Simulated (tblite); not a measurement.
# CH8BPSi (SMILES CBP[SiH3]): a chain of runs

We compute a geometry optimisation (GFN2-xTB), then the harmonic vibrations, then the response to a field, then a short trajectory (GFN2-xTB) of CH8BPSi. 

The calculation is run with tblite 0.8.0.

10 further runs of the same task are left out: 10 set aside as unsound or not needed.

### 1 The molecule

CH8BPSi has 12 atoms, charge 0, and is taken as a singlet. As SMILES, `CBP[SiH3]`. Geometry: embedded from SMILES. This is one conformer, not always the lowest. The run starts from this shape.

Bond lengths: C1–B2 1.599 Å, B2–P3 1.943 Å, P3–Si4 2.219 Å, C1–H5 1.120 Å, C1–H6 1.119 Å, C1–H7 1.106 Å, B2–H8 1.193 Å, P3–H9 1.448 Å, Si4–H10 1.472 Å, Si4–H11 1.481 Å, Si4–H12 1.456 Å. Some angles: C1–B2–P3 114.4°, B2–P3–Si4 104.8°, C1–B2–H8 113.0°, P3–B2–H8 113.5°, B2–C1–H5 110.3°, B2–C1–H6 107.4°, B2–C1–H7 112.1°, B2–P3–H9 111.3°, Si4–P3–H9 109.3°, P3–Si4–H10 108.3°.

### 2 A structure relaxation at GFN2-xTB (run 1)

Contents of script.py:

```python
"""GFN2-xTB geometry optimisation"""
import json
import numpy as np
from tblite.interface import Calculator
from rdkit import Chem
from rdkit.Chem import AllChem
from scipy.optimize import minimize

mol = Chem.AddHs(Chem.MolFromSmiles('CBP[SiH3]'))
AllChem.EmbedMolecule(mol, randomSeed=699)
symbols = [a.GetSymbol() for a in mol.GetAtoms()]
numbers = np.array([a.GetAtomicNum() for a in mol.GetAtoms()])
positions = mol.GetConformer().GetPositions() / 0.52917721

calculator = Calculator("GFN2-xTB", numbers, positions, charge=0, uhf=0)
calculator.set("verbosity", 0)
calculator.set("accuracy", 0.1)
last, frames, energies, grads = [None], [], [], []

def fun(x):
    calculator.update(x.reshape(-1, 3))
    last[0] = calculator.singlepoint(last[0])
    return float(last[0].get('energy')), last[0].get('gradient').ravel()

def show(x):
    e, g = fun(x)
    frames.append(x.reshape(-1, 3).tolist())
    energies.append(e)
    grads.append(g.reshape(-1, 3).tolist())
    print(f"{len(energies) - 1:4d} {e:16.9f} {np.abs(g).max():12.3e} {np.linalg.norm(g):12.3e}")

print("step      energy/Eh       max grad     grad norm")
show(positions.ravel())
opt = minimize(fun, positions.ravel(), jac=True, method="BFGS", callback=show, options={"gtol": 0.0001, "maxiter": 500})
print("converged:", opt.success, "-", opt.message)
fun(opt.x)
result = last[0]
final = opt.x.reshape(-1, 3)
print("final geometry (angstrom)")
for s, p in zip(symbols, final * 0.529177210903):
    print(f"{s:<2} {p[0]:12.6f} {p[1]:12.6f} {p[2]:12.6f}")
print(f"Total energy: {result.get('energy') * 2625.4996:.8f} kJ/mol")
eps = np.atleast_2d(result.get("orbital-energies")) * 27.211386
occ = np.atleast_2d(result.get("orbital-occupations"))
filled = occ.sum(axis=0) if eps.shape[0] == 1 else occ[0]
homo = np.nonzero(filled > 0.5)[0].max()
print("  MO   occupation   energy/eV")
for i in range(max(0, homo - 4), min(eps.shape[1], homo + 5)):
    print(f"{i + 1:4d} {filled[i]:10.4f} {eps[0, i]:12.4f}")
mu = result.get("dipole") * 2.541746
print(f"Dipole moment: {np.linalg.norm(mu):.4f} D, components " + " ".join(f"{c:.4f}" for c in mu))
q = result.get("charges")
print("Charges:", " ".join(f"{s}{i + 1}={c:+.4f}" for i, (s, c) in enumerate(zip(symbols, q))))
out = {k: np.asarray(result.get(k)).tolist() for k in ("energy", "gradient", "charges", "dipole", "orbital-energies", "orbital-occupations")}
out.update(symbols=symbols, positions=(positions * 0.529177210903).tolist(), final=final.tolist(), frames=frames, step_energies=energies, grads=grads, success=bool(opt.success))
json.dump(out, open("results.json", "w"))
```

Started as:

```sh
$ python script.py
```

The program printed:

```text
step      energy/Eh       max grad     grad norm
   0    -11.650506187    3.465e-02    8.208e-02
   1    -11.656538223    2.940e-02    6.620e-02
   2    -11.665981491    1.821e-02    4.403e-02
   3    -11.672319002    1.354e-02    3.923e-02
   4    -11.673990648    1.078e-02    3.231e-02
   5    -11.675862054    9.135e-03    2.175e-02
   6    -11.676595165    8.863e-03    2.006e-02
   7    -11.677442649    8.891e-03    2.121e-02
   8    -11.678220507    7.620e-03    2.113e-02
   9    -11.679036812    8.719e-03    1.815e-02
  10    -11.679605426    8.218e-03    1.562e-02
  11    -11.680035206    5.984e-03    1.517e-02
  12    -11.680477270    6.669e-03    1.449e-02
  13    -11.680861231    5.681e-03    1.293e-02
  14    -11.681141717    5.058e-03    1.245e-02
  15    -11.681445888    5.975e-03    1.333e-02
  16    -11.681810816    6.094e-03    1.424e-02
  17    -11.682161208    4.598e-03    1.327e-02
  18    -11.682436095    3.461e-03    1.065e-02
  19    -11.682626045    2.996e-03    8.813e-03
  20    -11.682758826    3.165e-03    8.700e-03
  21    -11.682902304    3.996e-03    8.988e-03
  22    -11.683063511    4.241e-03    8.983e-03
  23    -11.683215275    4.112e-03    8.776e-03
  24    -11.683357598    4.032e-03    8.765e-03
  25    -11.683503219    3.530e-03    9.088e-03
  26    -11.683667423    4.013e-03    9.619e-03
  27    -11.683851745    3.821e-03    9.805e-03
  28    -11.684021141    3.111e-03    9.145e-03
  29    -11.684158572    3.064e-03    8.078e-03
  30    -11.684271873    4.698e-03    7.373e-03
  31    -11.684372867    4.777e-03    7.298e-03
  32    -11.684476317    3.354e-03    7.340e-03
  33    -11.684573062    2.180e-03    6.726e-03
  34    -11.684645841    1.865e-03    5.886e-03
  35    -11.684706668    2.573e-03    5.922e-03
  36    -11.684786284    2.952e-03    7.106e-03
  37    -11.684902918    4.073e-03    8.810e-03
  38    -11.685057990    4.386e-03    9.539e-03
  39    -11.685209446    3.014e-03    8.229e-03
  40    -11.685316677    2.620e-03    6.564e-03
  41    -11.685395209    2.586e-03    6.586e-03
  42    -11.685483164    2.806e-03    7.752e-03
  43    -11.685615203    3.795e-03    9.197e-03
  44    -11.685802753    4.365e-03    1.007e-02
  45    -11.686035681    3.810e-03    1.020e-02
  46    -11.686289757    4.214e-03    9.817e-03
  47    -11.686525897    3.996e-03    9.426e-03
  48    -11.686724115    3.566e-03    9.016e-03
  49    -11.686897470    3.093e-03    8.675e-03
  50    -11.687023672    4.065e-03    1.076e-02
  51    -11.687137099    3.024e-03    9.034e-03
  52    -11.687247673    2.008e-03    6.371e-03
  53    -11.687355607    2.500e-03    5.307e-03
  54    -11.687399614    2.708e-03    5.491e-03
  55    -11.687467359    2.604e-03    5.715e-03
  56    -11.687553941    2.361e-03    6.413e-03
  57    -11.687632138    3.547e-03    7.463e-03
  58    -11.687737716    3.228e-03    7.291e-03
  59    -11.687845965    2.450e-03    7.252e-03
  60    -11.687939491    2.256e-03    6.392e-03
  61    -11.688015060    2.511e-03    5.189e-03
  62    -11.688065724    1.878e-03    4.244e-03
  63    -11.688095308    1.313e-03    3.727e-03
  64    -11.688117859    1.524e-03    3.559e-03
  65    -11.688144433    1.402e-03    3.762e-03
  66    -11.688177744    1.258e-03    3.284e-03
  67    -11.688197968    9.153e-04    2.173e-03
  68    -11.688205669    5.111e-04    1.510e-03
  69    -11.688209296    4.558e-04    1.207e-03
  70    -11.688212018    4.840e-04    1.112e-03
  71    -11.688214693    4.598e-04    1.114e-03
  72    -11.688217354    4.022e-04    1.152e-03
  73    -11.688220421    4.524e-04    1.205e-03
  74    -11.688224034    4.649e-04    1.193e-03
  75    -11.688227457    3.225e-04    1.021e-03
  76    -11.688229690    2.951e-04    8.462e-04
  77    -11.688230987    3.186e-04    7.939e-04
  78    -11.688232286    3.706e-04    8.388e-04
  79    -11.688234384    3.912e-04    9.795e-04
  80    -11.688237841    4.527e-04    1.183e-03
  81    -11.688243333    5.087e-04    1.413e-03
  82    -11.688250517    5.690e-04    1.557e-03
  83    -11.688255256    5.202e-04    1.449e-03
  84    -11.688259436    4.675e-04    1.326e-03
  85    -11.688262833    5.183e-04    1.405e-03
  86    -11.688268264    7.343e-04    1.716e-03
  87    -11.688277087    8.623e-04    2.183e-03
  88    -11.688290851    1.085e-03    2.651e-03
  89    -11.688307841    1.117e-03    2.760e-03
  90    -11.688320580    8.993e-04    2.340e-03
  91    -11.688331654    6.865e-04    2.062e-03
  92    -11.688340180    9.236e-04    2.220e-03
  93    -11.688352955    1.106e-03    2.599e-03
  94    -11.688369830    1.137e-03    2.789e-03
  95    -11.688384660    1.063e-03    3.073e-03
  96    -11.688392676    7.120e-04    2.290e-03
  97    -11.688401723    6.439e-04    1.742e-03
  98    -11.688409062    6.440e-04    1.816e-03
  99    -11.688415231    5.985e-04    1.942e-03
 100    -11.688425528    7.670e-04    2.148e-03
 101    -11.688441459    8.382e-04    2.366e-03
 102    -11.688457949    1.039e-03    2.373e-03
 103    -11.688467869    1.035e-03    1.932e-03
 104    -11.688474137    5.451e-04    1.245e-03
 105    -11.688475968    2.830e-04    7.367e-04
 106    -11.688477284    2.379e-04    7.248e-04
 107    -11.688479004    2.709e-04    7.467e-04
 108    -11.688480951    2.613e-04    8.331e-04
 109    -11.688483328    2.755e-04    8.535e-04
 110    -11.688485618    2.714e-04    7.489e-04
 111    -11.688487398    2.446e-04    6.967e-04
 112    -11.688488485    2.337e-04    6.175e-04
 113    -11.688489701    3.309e-04    8.598e-04
 114    -11.688491622    4.008e-04    8.863e-04
 115    -11.688494857    4.655e-04    1.053e-03
 116    -11.688499951    4.250e-04    1.073e-03
 117    -11.688504556    3.330e-04    9.575e-04
 118    -11.688505987    3.844e-04    8.251e-04
 119    -11.688507635    4.074e-04    7.503e-04
 120    -11.688508948    3.901e-04    8.029e-04
 121    -11.688511188    3.393e-04    8.919e-04
 122    -11.688514820    3.726e-04    9.655e-04
 123    -11.688519190    3.835e-04    9.030e-04
 124    -11.688520772    3.294e-04    6.692e-04
 125    -11.688521664    1.321e-04    3.090e-04
 126    -11.688521880    7.045e-05    1.707e-04
converged: True - Optimization terminated successfully.
final geometry (angstrom)
C     -2.162478    -0.061461     0.244862
B     -0.763539    -0.731180    -0.023588
P      0.736479    -0.389445     1.000981
Si     2.246264     0.299762    -0.478523
H     -2.467957     0.518428    -0.627051
H     -2.938885    -0.813398     0.385126
H     -2.183892     0.605336     1.105369
H     -0.659156    -1.549131    -0.860576
H      0.410900     0.819654     1.584936
H      1.748792     1.266591    -1.465147
H      2.725738    -0.893596    -1.172618
H      3.307734     0.928439     0.306228
Total energy: -30688.20951931 kJ/mol
  MO   occupation   energy/eV
   8     2.0000     -12.0426
   9     2.0000     -11.8821
  10     2.0000     -11.3888
  11     2.0000     -10.7185
  12     2.0000     -10.0124
  13     0.0000      -6.7735
  14     0.0000      -5.3561
  15     0.0000      -5.2460
  16     0.0000      -5.0494
Dipole moment: 1.6234 D, components -0.4147 1.1507 -1.0673
Charges: C1=-0.1843 B2=+0.2604 P3=-0.3310 Si4=+0.4579 H5=+0.0421 H6=+0.0424 H7=+0.0292 H8=-0.1176 H9=+0.0229 H10=-0.0713 H11=-0.0761 H12=-0.0747
```

Run time: 1.4 s. Hardware: 1 thread of Arm Neoverse V1, shared host; peak memory 0.13 GiB.

The path in brief:

| step | energy from the first frame kept (eV) | largest force (eV/Å) |
| --- | --- | --- |
| 0 | 0.0000 | 2.7056 |
| 6 | -0.7099 | 0.4751 |
| 12 | -0.8156 | 0.3579 |
| 18 | -0.8689 | 0.2284 |
| 24 | -0.8939 | 0.2115 |
| 30 | -0.9188 | 0.2444 |
| 36 | -0.9328 | 0.1903 |
| 42 | -0.9518 | 0.1622 |
| 48 | -0.9855 | 0.1952 |
| 54 | -1.0039 | 0.1565 |
| 60 | -1.0186 | 0.1590 |
| 66 | -1.0251 | 0.0810 |
| 72 | -1.0262 | 0.0269 |
| 78 | -1.0266 | 0.0212 |
| 84 | -1.0273 | 0.0316 |
| 90 | -1.0290 | 0.0714 |
| 96 | -1.0309 | 0.0451 |
| 102 | -1.0327 | 0.0663 |
| 108 | -1.0333 | 0.0189 |
| 114 | -1.0336 | 0.0238 |
| 120 | -1.0341 | 0.0205 |
| 126 | -1.0345 | 0.0038 |

After the run. Bond lengths: C1–B2 1.574 Å, B2–P3 1.848 Å, P3–Si4 2.223 Å, C1–H5 1.091 Å, C1–H6 1.090 Å, C1–H7 1.089 Å, B2–H8 1.175 Å, P3–H9 1.382 Å, Si4–H10 1.468 Å, Si4–H11 1.461 Å, Si4–H12 1.462 Å. Some angles: C1–B2–P3 123.2°, B2–P3–Si4 103.9°, C1–B2–H8 119.8°, P3–B2–H8 116.8°, B2–C1–H5 109.8°, B2–C1–H6 111.2°, B2–C1–H7 114.4°, B2–P3–H9 101.8°, Si4–P3–H9 99.8°, P3–Si4–H10 114.9°.

### 3 Vibrational wavenumbers at GFN2-xTB (run 2)

Contents of molecule.xyz:

```xyz
12

C     -2.162478    -0.061461     0.244862
B     -0.763539    -0.731180    -0.023588
P      0.736479    -0.389445     1.000981
Si     2.246264     0.299762    -0.478523
H     -2.467957     0.518428    -0.627051
H     -2.938885    -0.813398     0.385126
H     -2.183892     0.605336     1.105369
H     -0.659156    -1.549131    -0.860576
H      0.410900     0.819654     1.584936
H      1.748792     1.266591    -1.465147
H      2.725738    -0.893596    -1.172618
H      3.307734     0.928439     0.306228
```

Contents of xtb_job.py:

```python
import json
import numpy as np
from tblite.interface import Calculator
from tblite.interface import symbols_to_numbers
from ase.data import atomic_masses

symbols = list(map(str, np.loadtxt("molecule.xyz", skiprows=2, usecols=0, dtype=str, ndmin=1)))
numbers = np.array(symbols_to_numbers(symbols))
positions = np.loadtxt("molecule.xyz", skiprows=2, usecols=(1, 2, 3), ndmin=2) / 0.52917721

calculator = Calculator("GFN2-xTB", numbers, positions, charge=0, uhf=0)
calculator.set("verbosity", 0)
calculator.set("accuracy", 0.1)
res = calculator.singlepoint()
h = 0.005  # bohr
n = positions.size
H, D = np.zeros((n, n)), np.zeros((n, 3))
for a in range(n):
    g, d = [], []
    for sign in (1, -1):
        x = positions.ravel().copy()
        x[a] += sign * h
        calculator.update(x.reshape(-1, 3))
        y = calculator.singlepoint()
        g.append(y.get('gradient').ravel())
        d.append(y.get('dipole'))
    H[a], D[a] = (g[0] - g[1]) / (2 * h), (d[0] - d[1]) / (2 * h)
mass = np.repeat(atomic_masses[numbers], 3)
H = (H + H.T) / 2 / np.sqrt(np.outer(mass, mass))
# project out translations and rotations
com = positions - atomic_masses[numbers] @ positions / atomic_masses[numbers].sum()
T = [np.tile(v, len(numbers)) for v in np.eye(3)] + [np.cross(com, v).ravel() for v in np.eye(3)]
U, sv, _ = np.linalg.svd((np.array(T) * np.sqrt(mass)).T)
Q = U[:, (sv > 1e-3 * sv.max()).sum():]
w, V = np.linalg.eigh(Q.T @ H @ Q)
freq = np.sign(w) * np.sqrt(np.abs(w)) * 5140.487
inten = (((Q @ V).T / np.sqrt(mass)) @ D) ** 2
inten = inten.sum(axis=1) * 974.88
print(f"E = {res.get('energy'):.8f} Eh, max gradient {np.abs(res.get('gradient')).max():.2e} Eh/bohr")
print("mode   frequency/cm^-1   IR/(km/mol)")
for i, (v, s) in enumerate(zip(freq, inten), 1):
    print(f"{i:4d} {v:14.2f} {s:14.3f}")
zpe = freq[freq > 0].sum() / 2 / 219474.63
print(f"imaginary modes: {(freq < -10).sum()}, zero-point energy {zpe:.6f} Eh = {zpe * 27.211386:.4f} eV")
out = {k: np.asarray(res.get(k)).tolist() for k in ("energy", "gradient", "charges", "dipole", "orbital-energies", "orbital-occupations")}
out.update(symbols=symbols, positions=(positions * 0.529177210903).tolist(), frequencies=freq.tolist(), intensities=inten.tolist(), zpe=zpe)
json.dump(out, open("results.json", "w"))
```

Started as:

```sh
$ python xtb_job.py
```

The program printed:

```text
E = -11.68852188 Eh, max gradient 7.01e-05 Eh/bohr
mode   frequency/cm^-1   IR/(km/mol)
   1          57.02          1.620
   2          66.15          0.774
   3          72.20          0.398
   4         154.05          1.684
   5         270.08          0.858
   6         463.54         27.736
   7         491.19         23.471
   8         514.72         37.212
   9         583.18         38.294
  10         631.07         51.191
  11         707.29          3.649
  12         747.01        414.271
  13         756.04        208.511
  14         790.26        117.087
  15         794.37        139.725
  16         824.13        128.092
  17         890.87         16.628
  18        1012.08         17.613
  19        1118.15        229.762
  20        1384.78         24.766
  21        1483.26          0.732
  22        1490.78          5.332
  23        2211.78        239.581
  24        2266.39        123.396
  25        2276.61        217.229
  26        2326.79        207.746
  27        2602.14        119.344
  28        2988.75         22.392
  29        3007.07         31.919
  30        3018.75         19.198
imaginary modes: 0, zero-point energy 0.082015 Eh = 2.2317 eV
```

Wall time 0.55 s (1 thread of Arm Neoverse V1, shared host).

### 4 The polarisability at GFN2-xTB (run 3)

molecule.xyz is that of step 3.

Contents of script.py:

```python
# GFN2-xTB finite-field polarizability
import json
import numpy as np
from tblite.interface import Calculator
from tblite.library import ffi
from tblite.interface import symbols_to_numbers

symbols = list(map(str, np.loadtxt("molecule.xyz", skiprows=2, usecols=0, dtype=str, ndmin=1)))
numbers = np.array(symbols_to_numbers(symbols))
positions = np.loadtxt("molecule.xyz", skiprows=2, usecols=(1, 2, 3), ndmin=2) / 0.52917721

def dipole(field):
    calculator = Calculator("GFN2-xTB", numbers, positions, charge=0, uhf=0)
    calculator.set("verbosity", 0)
    calculator.set("accuracy", 0.01)
    calculator.add("electric-field", ffi.new("double[3]", list(field)))
    return calculator.singlepoint()

F = 0.002  # field step, atomic units
result = dipole([0.0, 0.0, 0.0])
alpha = np.array([(dipole(F * v).get('dipole') - dipole(-F * v).get('dipole')) / (2 * F) for v in np.eye(3)])
print(f"E = {result.get('energy'):.8f} Eh")
print("polarizability tensor (bohr^3)")
for row in alpha:
    print("".join(f"{v:12.4f}" for v in row))
w = np.linalg.eigvalsh((alpha + alpha.T) / 2)
print("principal values", np.round(w, 3), " isotropic %.3f" % w.mean())
out = {k: np.asarray(result.get(k)).tolist() for k in ("energy", "gradient", "charges", "dipole", "orbital-energies", "orbital-occupations")}
out.update(symbols=symbols, positions=(positions * 0.529177210903).tolist(), alpha=alpha.tolist())
json.dump(out, open("results.json", "w"))
```

Started as:

```sh
$ python script.py
```

The program printed:

```text
E = -11.68852188 Eh
polarizability tensor (bohr^3)
     96.1637      8.4058     -6.3243
      8.4060     60.9836     -2.3759
     -6.3240     -2.3754     70.9385
principal values [59.    69.454 99.631]  isotropic 76.029
```

It took 0.2 s on 1 thread of Arm Neoverse V1, shared host.

(Continued in part 2 of 2.)
